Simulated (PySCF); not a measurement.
**C₆H₇F₃: runs on many settings**

Aim: see how C₆H₇F₃ (`C=C(/C=C\F)CC(F)F`) answers to the choice of functional, basis, grid and SCF options, and what happens with inputs that are wrong on purpose.

Computed with PySCF 2.14.0, with density-fitted response routines of our own, on a single molecule, in the gas phase or a continuum. Atoms count from 0, in the outputs and in this text.

### 1 Starting geometry

16 atoms, charge 0, multiplicity 1; geometry from: GFN2-xTB.

Bonds of the start (Å): C0–C1 1.33, C1–C2 1.46, C2–C3 1.33, C3–F4 1.34, C1–C5 1.51, C5–C6 1.52, C6–F7 1.36, C6–F8 1.36, C0–H9 1.08, C0–H10 1.08, C2–H11 1.08, C3–H12 1.08, C5–H13 1.09, C5–H14 1.09, C6–H15 1.10.

### 2 Shielding tensors: wB97X-D/6-31G*

The job: settings as JSON, then the geometry in Å.

```
{"job": {"kind": "nmr", "xc": "wB97X-D", "basis": "6-31G*", "pop": true, "scf": {"guess": "atom"}}, "charge": 0, "multiplicity": 1}
C     -0.017675    -1.069563     1.773745
C     -0.251431    -0.268840     0.733525
C     -1.494504    -0.397794    -0.011816
C     -1.928898     0.296559    -1.057980
F     -1.245493     1.287268    -1.656545
C      0.769521     0.755541     0.312620
C      1.563916     0.262947    -0.890747
F      2.480919     1.187959    -1.264728
F      2.269364    -0.853345    -0.574699
H      0.892152    -1.004097     2.343899
H     -0.726459    -1.818643     2.082030
H     -2.164550    -1.166118     0.345999
H     -2.881246     0.135374    -1.541152
H      0.302738     1.701685     0.039341
H      1.476707     0.933492     1.124630
H      0.947341     0.026521    -1.769531
```

With the program's defaults for keys left out, this is: GIAO wB97X-D/6-31G* NMR shielding, non-relativistic, gas phase.

Run with:

```bash
$ OMP_NUM_THREADS=1 python probes_run.py task.json out
```

One launch serves the whole session: the jobs run in the order shown.

The log of the run:

```text
final grid: 139664 points
cycle   1  E = -531.9875671682  dE =  2.492e+00  |g| = 8.713e-01  |ddm| = 4.001e+00
cycle   2  E = -532.0348132505  dE = -4.725e-02  |g| = 7.923e-01  |ddm| = 1.256e+00
cycle   3  E = -532.1521790771  dE = -1.174e-01  |g| = 9.984e-02  |ddm| = 6.319e-01
cycle   4  E = -532.1543490583  dE = -2.170e-03  |g| = 2.952e-02  |ddm| = 1.016e-01
cycle   5  E = -532.1545668423  dE = -2.178e-04  |g| = 6.886e-03  |ddm| = 3.479e-02
cycle   6  E = -532.1545801999  dE = -1.336e-05  |g| = 2.780e-03  |ddm| = 9.860e-03
cycle   7  E = -532.1545824369  dE = -2.237e-06  |g| = 7.623e-04  |ddm| = 3.492e-03
cycle   8  E = -532.1545827263  dE = -2.893e-07  |g| = 3.672e-04  |ddm| = 1.629e-03
cycle   9  E = -532.1545827744  dE = -4.811e-08  |g| = 5.942e-05  |ddm| = 6.474e-04
cycle  10  E = -532.1545827759  dE = -1.552e-09  |g| = 3.188e-05  |ddm| = 1.744e-04
cycle  11  E = -532.1545827761  dE = -2.221e-10  |g| = 9.267e-06  |ddm| = 3.236e-05
converged SCF energy = -532.1545827761

GIAO shielding tensors (ppm)
atom      isotropic    diamagn.    paramagn.     s11        s22        s33       span
  0 C       77.347     260.695    -183.348    -13.500     90.483    155.059    168.559
  1 C       65.764     248.832    -183.068    -40.950     65.843    172.399    213.349
  2 C       87.623     257.734    -170.111     -1.666    111.648    152.887    154.553
  3 C       52.628     247.244    -194.616    -21.117     82.957     96.045    117.162
  4 F      318.786     477.424    -158.638    223.961    287.940    444.456    220.495
  5 C      154.377     252.820     -98.443    141.879    153.467    167.785     25.905
  6 C       81.940     244.059    -162.119     63.322     84.025     98.474     35.152
  7 F      329.093     468.296    -139.203    237.488    355.052    394.740    157.251
  8 F      328.285     472.223    -143.938    243.687    344.633    396.536    152.848
  9 H       27.351      32.209      -4.858     24.282     26.135     31.636      7.353
 10 H       27.401      31.432      -4.031     24.737     26.269     31.197      6.459
 11 H       27.292      29.936      -2.644     25.232     26.738     29.906      4.673
 12 H       25.850      26.882      -1.032     22.305     27.505     27.742      5.437
 13 H       29.284      32.200      -2.915     26.165     29.403     32.286      6.121
 14 H       29.874      31.785      -1.911     26.742     29.873     33.008      6.266
 15 H       26.108      30.057      -3.948     23.670     25.711     28.944      5.274
```

It took 24 s on 1 thread of Arm Neoverse V1, shared host; peak memory 0.82 GiB.

Shifts follow as δ = σ(reference) − σ, with reference shieldings (ppm) from runs at the same level and on the same kind of geometry: 1H TMS 32.52, 13C TMS 196.9, 19F CFCl3 205.1. The references are single molecules in the gas phase, so shifts against H2O, NH3, PH3, H3PO4 or CFCl3 are not on the usual liquid scales and can be off by tens of ppm. Atoms listed in one row are averaged.

| atoms | environment | σ (ppm) | δ (ppm) |
| --- | --- | --- | --- |
| C3 | alkene CH bonded to F | 52.6 | 144.2 |
| C1 | fully substituted alkene carbon | 65.8 | 131.1 |
| C0 | terminal =CH2 carbon | 77.3 | 119.5 |
| C6 | sp3 CH bonded to 2 F | 81.9 | 114.9 |
| C2 | alkene CH | 87.6 | 109.2 |
| C5 | allylic sp3 CH2 | 154.4 | 42.5 |
| H12 | hydrogen on an alkene CH bonded to F | 25.85 | 6.67 |
| H15 | hydrogen on an sp3 CH bonded to 2 F | 26.11 | 6.41 |
| H11 | hydrogen on an alkene CH | 27.29 | 5.23 |
| H9 | hydrogen on a terminal =CH2 carbon | 27.35 | 5.17 |
| H10 | hydrogen on a terminal =CH2 carbon | 27.40 | 5.12 |
| H13, H14 | hydrogen on an allylic sp3 CH2 | 29.58 | 2.94 |
| F4 | vinylic fluorine | 318.8 | -113.7 |
| F7, F8 | fluorine of a CF2 group | 328.7 | -123.6 |

Charges from the same density, by scheme (e):

| atoms | Mulliken | IAO | Hirshfeld | ESP fit |
| --- | --- | --- | --- | --- |
| C0 | -0.44 | -0.30 | -0.09 | -0.61 |
| C1 | 0.20 | 0.02 | 0.01 | 0.42 |
| C2 | -0.24 | -0.20 | -0.07 | -0.46 |
| C3 | 0.14 | 0.14 | 0.04 | 0.11 |
| F4 | -0.30 | -0.27 | -0.07 | -0.13 |
| C5 | -0.49 | -0.30 | -0.07 | -0.43 |
| C6 | 0.54 | 0.46 | 0.15 | 0.41 |
| F7, F8 | -0.33 | -0.31 | -0.12 | -0.21 |

Mayer bond orders: C0–C1 1.84, C1–C2 1.10, C2–C3 1.80, C3–F4 0.92, C1–C5 0.97, C5–C6 0.96, C6–F7 0.93, C6–F8 0.94.

### 3 Ultraviolet spectrum: PBE0/pcSseg-0

The job, as its differences from that of step 2:

```diff
@@ -1,2 +1,2 @@
-{"job": {"kind": "nmr", "xc": "wB97X-D", "basis": "6-31G*", "pop": true, "scf": {"guess": "atom"}}, "charge": 0, "multiplicity": 1}
+{"job": {"kind": "uv", "xc": "PBE0", "basis": "pcSseg-0", "nstates": 25, "ntriplets": 5, "tda": false, "scf": {"aux": "cc-pvdz-ri", "guess": "random", "max_cycle": 85}}, "charge": 0, "multiplicity": 1}
 C     -0.017675    -1.069563     1.773745
```

Level: TDDFT PBE0/pcSseg-0, vertical, gas phase, core orbitals frozen in the response.

The log of the run:

```text
start from random orthonormal orbitals
final grid: 139664 points
cycle   1  E = -472.1733544154  dE = -1.940e+02  |g| = 1.238e+01  |ddm| = 3.821e+02
cycle   2  E = -295.5596231628  dE =  1.766e+02  |g| = 1.002e+01  |ddm| = 3.762e+02
cycle   3  E = -430.3711023845  dE = -1.348e+02  |g| = 1.250e+01  |ddm| = 3.780e+02
cycle   4  E = -477.5362913000  dE = -4.717e+01  |g| = 9.534e+00  |ddm| = 2.955e+01
cycle   5  E = -479.7563522295  dE = -2.220e+00  |g| = 8.844e+00  |ddm| = 2.156e+01
cycle   6  E = -485.9562742516  dE = -6.200e+00  |g| = 8.438e+00  |ddm| = 2.343e+01
cycle   7  E = -486.2539426119  dE = -2.977e-01  |g| = 8.606e+00  |ddm| = 1.287e+01
cycle   8  E = -486.2706999745  dE = -1.676e-02  |g| = 8.598e+00  |ddm| = 1.448e+00
cycle   9  E = -486.8440813453  dE = -5.734e-01  |g| = 8.549e+00  |ddm| = 4.765e+00
cycle  10  E = -486.8974437923  dE = -5.336e-02  |g| = 8.295e+00  |ddm| = 7.373e+00
[... 65 cycles left out ...]
cycle  76  E = -481.1266135766  dE = -5.316e+00  |g| = 9.093e+00  |ddm| = 1.129e+01
cycle  77  E = -481.2715444107  dE = -1.449e-01  |g| = 9.044e+00  |ddm| = 3.031e+00
cycle  78  E = -480.4781954341  dE =  7.933e-01  |g| = 9.175e+00  |ddm| = 8.522e+00
cycle  79  E = -480.2129351526  dE =  2.653e-01  |g| = 9.324e+00  |ddm| = 6.576e+00
cycle  80  E = -478.5089226849  dE =  1.704e+00  |g| = 9.308e+00  |ddm| = 1.006e+01
cycle  81  E = -482.2748056760  dE = -3.766e+00  |g| = 8.837e+00  |ddm| = 1.270e+01
cycle  82  E = -482.0456850789  dE =  2.291e-01  |g| = 8.905e+00  |ddm| = 1.325e+01
cycle  83  E = -293.7208249360  dE =  1.883e+02  |g| = 9.996e+00  |ddm| = 3.796e+02
cycle  84  E = -486.2738867960  dE = -1.926e+02  |g| = 8.538e+00  |ddm| = 3.793e+02
cycle  85  E = -485.3069292817  dE =  9.670e-01  |g| = 8.525e+00  |ddm| = 1.376e+01
SCF not converged, last energy = -485.3069292817
```

Run time: 31 s. Hardware: 1 thread of Arm Neoverse V1, shared host; peak memory 0.6 GiB.

Why it failed: After 85 cycles the gradient is still 8.5e+00, from the random guess. The remedy is to go back to the standard guess, DIIS and geometry, then add damping if needed. Numbers printed on the way are no properties of the molecule.

### 4 TDDFT and polarisability: KT2/cc-pVDZ in benzene

The job, as its differences from that of step 3:

```diff
@@ -1,2 +1,2 @@
-{"job": {"kind": "uv", "xc": "PBE0", "basis": "pcSseg-0", "nstates": 25, "ntriplets": 5, "tda": false, "scf": {"aux": "cc-pvdz-ri", "guess": "random", "max_cycle": 85}}, "charge": 0, "multiplicity": 1}
+{"job": {"kind": "uv", "xc": "KT2", "basis": "cc-pVDZ", "solvent": "benzene", "nstates": 3, "ntriplets": 0, "tda": false, "scf": {"guess": "sap"}}, "charge": 0, "multiplicity": 1}
 C     -0.017675    -1.069563     1.773745
```

With the program's defaults for keys left out, this is: TDDFT KT2/cc-pVDZ, vertical, IEF-PCM benzene (non-equilibrium linear response), core orbitals frozen in the response.

The log of the run:

```text
final grid: 139664 points
cycle   1  E = -506.3539643757  dE =  2.686e+01  |g| = 8.227e+00  |ddm| = 4.078e+01
cycle   2  E = -340.9801774515  dE =  1.654e+02  |g| = 1.746e+01  |ddm| = 7.450e+01
cycle   3  E = -513.1727367103  dE = -1.722e+02  |g| = 7.896e+00  |ddm| = 6.326e+01
cycle   4  E = -534.2792953769  dE = -2.111e+01  |g| = 4.337e+00  |ddm| = 1.503e+01
cycle   5  E = -534.0760705243  dE =  2.032e-01  |g| = 4.385e+00  |ddm| = 1.120e+01
cycle   6  E = -539.8454255169  dE = -5.769e+00  |g| = 1.338e+00  |ddm| = 7.945e+00
cycle   7  E = -539.9799819068  dE = -1.346e-01  |g| = 1.216e+00  |ddm| = 3.737e+00
cycle   8  E = -540.3087579982  dE = -3.288e-01  |g| = 3.487e-01  |ddm| = 1.974e+00
cycle   9  E = -540.3268551984  dE = -1.810e-02  |g| = 2.338e-01  |ddm| = 7.965e-01
cycle  10  E = -540.3385690226  dE = -1.171e-02  |g| = 1.076e-01  |ddm| = 4.107e-01
cycle  11  E = -540.3410037738  dE = -2.435e-03  |g| = 2.680e-02  |ddm| = 1.541e-01
cycle  12  E = -540.3411251568  dE = -1.214e-04  |g| = 1.151e-02  |ddm| = 4.751e-02
cycle  13  E = -540.3411464696  dE = -2.131e-05  |g| = 5.949e-03  |ddm| = 2.388e-02
cycle  14  E = -540.3411554073  dE = -8.938e-06  |g| = 9.851e-04  |ddm| = 9.418e-03
cycle  15  E = -540.3411555379  dE = -1.307e-07  |g| = 6.647e-04  |ddm| = 2.101e-03
cycle  16  E = -540.3411555602  dE = -2.223e-08  |g| = 5.223e-04  |ddm| = 1.601e-03
cycle  17  E = -540.3411556378  dE = -7.762e-08  |g| = 5.543e-05  |ddm| = 8.814e-04
cycle  18  E = -540.3411556381  dE = -2.948e-10  |g| = 3.825e-05  |ddm| = 1.156e-04
cycle  19  E = -540.3411556385  dE = -3.802e-10  |g| = 6.280e-06  |ddm| = 5.772e-05
converged SCF energy = -540.3411556385

Static polarisability (au): isotropic 78.022, principal 45.490 76.025 112.550

Singlet excitations
state   eV       nm        f      main configurations
  1   5.3693    230.9   0.53963   H->L 0.94
  2   5.8750    211.0   0.02288   H-1->L 0.89
  3   6.5108    190.4   0.03200   H->L+1 0.50, H-2->L 0.48
```

It took 27 s on 1 thread of Arm Neoverse V1, shared host; peak memory 0.86 GiB.

The orbitals next to the gap, with their largest atomic shares:

| orbital | eV | atoms |
| --- | --- | --- |
| HOMO−3 | -8.58 | F4 18 %, C2 13 %, C5 13 % |
| HOMO−2 | -8.07 | C1 23 %, C2 17 %, C0 12 % |
| HOMO−1 | -7.36 | F8 15 %, F7 15 %, C2 14 % |
| HOMO | -5.63 | C0 32 %, C3 25 %, C2 16 % |
| LUMO | -1.64 | C0 33 %, C3 27 %, C1 17 % |
| LUMO+1 | 0.80 | C2 24 %, C1 17 %, C3 17 % |
| LUMO+2 | 1.10 | H11 24 %, C3 18 %, C2 12 % |

With each of the 3 states as a Gaussian band of 0.4 eV half-width at 1/e, the curve within the window shown has maxima at 231 nm (ε 22,000), 193 nm (ε 1,400) L/(mol cm). Beyond the last state computed it falls off for lack of states. The curve at chosen wavelengths:

nm, ε (L/mol/cm) and a bar:
```
      182        742 
      185       1048 
      188       1280 #
      191       1388 #
      194       1392 #
      197       1380 #
      200       1484 #
      204       2077 ##
      207       3081 ###
      210       4738 ######
      213       7122 #########
      216      10159 #############
      219      13578 ##################
      222      16938 #######################
      225      19731 ###########################
      228      21514 #############################
      231      22033 ##############################
      234      21273 #############################
      237      19440 ##########################
      241      15929 #####################
      244      12990 #################
      247      10147 #############
      250       7617 ##########
      253       5511 #######
      256       3854 ####
      259       2612 ###
```

Further results of this job:

| property | computed |
| --- | --- |
| dipole moment (D) | 2.84 |
| polarisability (Å³) | 11.56 |
| HOMO–LUMO gap (eV) | 4.00 |
| −ε(HOMO) (eV) | 5.63 |

### 5 Nuclear shieldings: PBE0/pcSseg-1

The job, as its differences from that of step 4:

```diff
@@ -1,2 +1,2 @@
-{"job": {"kind": "uv", "xc": "KT2", "basis": "cc-pVDZ", "solvent": "benzene", "nstates": 3, "ntriplets": 0, "tda": false, "scf": {"guess": "sap"}}, "charge": 0, "multiplicity": 1}
+{"job": {"kind": "nmr", "xc": "PBE0", "basis": "pcSseg-1", "pop": false}, "charge": 0, "multiplicity": 1}
 C     -0.017675    -1.069563     1.773745
```

With the program's defaults for keys left out, this is: GIAO PBE0/pcSseg-1 NMR shielding, non-relativistic, gas phase.

The log of the run:

```text
coarse grid: 14120 points
cycle   1  E = -531.5351051005  dE =  1.260e+00  |g| = 8.019e-01  |ddm| = 3.582e+00
cycle   2  E = -531.4206188512  dE =  1.145e-01  |g| = 1.153e+00  |ddm| = 1.229e+00
cycle   3  E = -531.6468661355  dE = -2.262e-01  |g| = 1.111e-01  |ddm| = 7.919e-01
cycle   4  E = -531.6492233736  dE = -2.357e-03  |g| = 6.225e-02  |ddm| = 1.628e-01
cycle   5  E = -531.6501673866  dE = -9.440e-04  |g| = 1.515e-02  |ddm| = 6.244e-02
cycle   6  E = -531.6502166844  dE = -4.930e-05  |g| = 3.546e-03  |ddm| = 1.341e-02
cycle   7  E = -531.6502195547  dE = -2.870e-06  |g| = 6.463e-04  |ddm| = 3.062e-03
final grid: 139664 points
cycle   8  E = -531.7240589405  dE = -5.603e-05  |g| = 8.199e-03  |ddm| = 3.466e-02
cycle   9  E = -531.7240513402  dE =  7.600e-06  |g| = 1.078e-02  |ddm| = 1.473e-02
cycle  10  E = -531.7240741251  dE = -2.278e-05  |g| = 1.505e-03  |ddm| = 8.356e-03
cycle  11  E = -531.7240745350  dE = -4.099e-07  |g| = 3.482e-04  |ddm| = 1.327e-03
cycle  12  E = -531.7240745572  dE = -2.220e-08  |g| = 1.731e-04  |ddm| = 3.770e-04
cycle  13  E = -531.7240745639  dE = -6.729e-09  |g| = 2.131e-05  |ddm| = 1.516e-04
cycle  14  E = -531.7240745640  dE = -8.060e-11  |g| = 9.048e-06  |ddm| = 2.653e-05
converged SCF energy = -531.7240745640

GIAO shielding tensors (ppm)
atom      isotropic    diamagn.    paramagn.     s11        s22        s33       span
  0 C       56.938     252.569    -195.631    -43.782     71.741    142.854    186.636
  1 C       43.551     259.503    -215.952    -72.332     40.779    162.205    234.538
  2 C       67.402     255.919    -188.517    -33.272     96.493    138.984    172.256
  3 C       29.695     245.623    -215.928    -49.910     62.366     76.630    126.540
  4 F      296.718     477.590    -180.872    193.182    261.542    435.430    242.247
  5 C      141.499     248.308    -106.809    126.901    140.840    156.756     29.855
  6 C       65.322     243.375    -178.053     46.918     67.090     81.957     35.040
  7 F      306.153     469.743    -163.590    205.585    336.265    376.609    171.024
  8 F      307.125     473.787    -166.662    214.280    327.819    379.276    164.996
  9 H       26.293      31.183      -4.890     22.867     25.163     30.850      7.983
 10 H       26.241      31.007      -4.766     23.326     25.278     30.120      6.794
 11 H       26.183      31.891      -5.707     24.210     25.592     28.748      4.538
 12 H       24.918      27.718      -2.799     21.375     26.451     26.930      5.555
 13 H       28.311      30.823      -2.513     25.107     28.210     31.615      6.508
 14 H       29.038      30.787      -1.749     25.822     28.717     32.576      6.754
 15 H       25.469      29.759      -4.290     23.109     24.919     28.380      5.271
```

Run time: 23 s. Hardware: 1 thread of Arm Neoverse V1, shared host; peak memory 0.88 GiB.

Key values: δ C3 157.2, C1 143.4, C0 130.0, C6 121.6, H12 6.80, H15 6.25 ppm.

(Continued in part 2 of 2.)
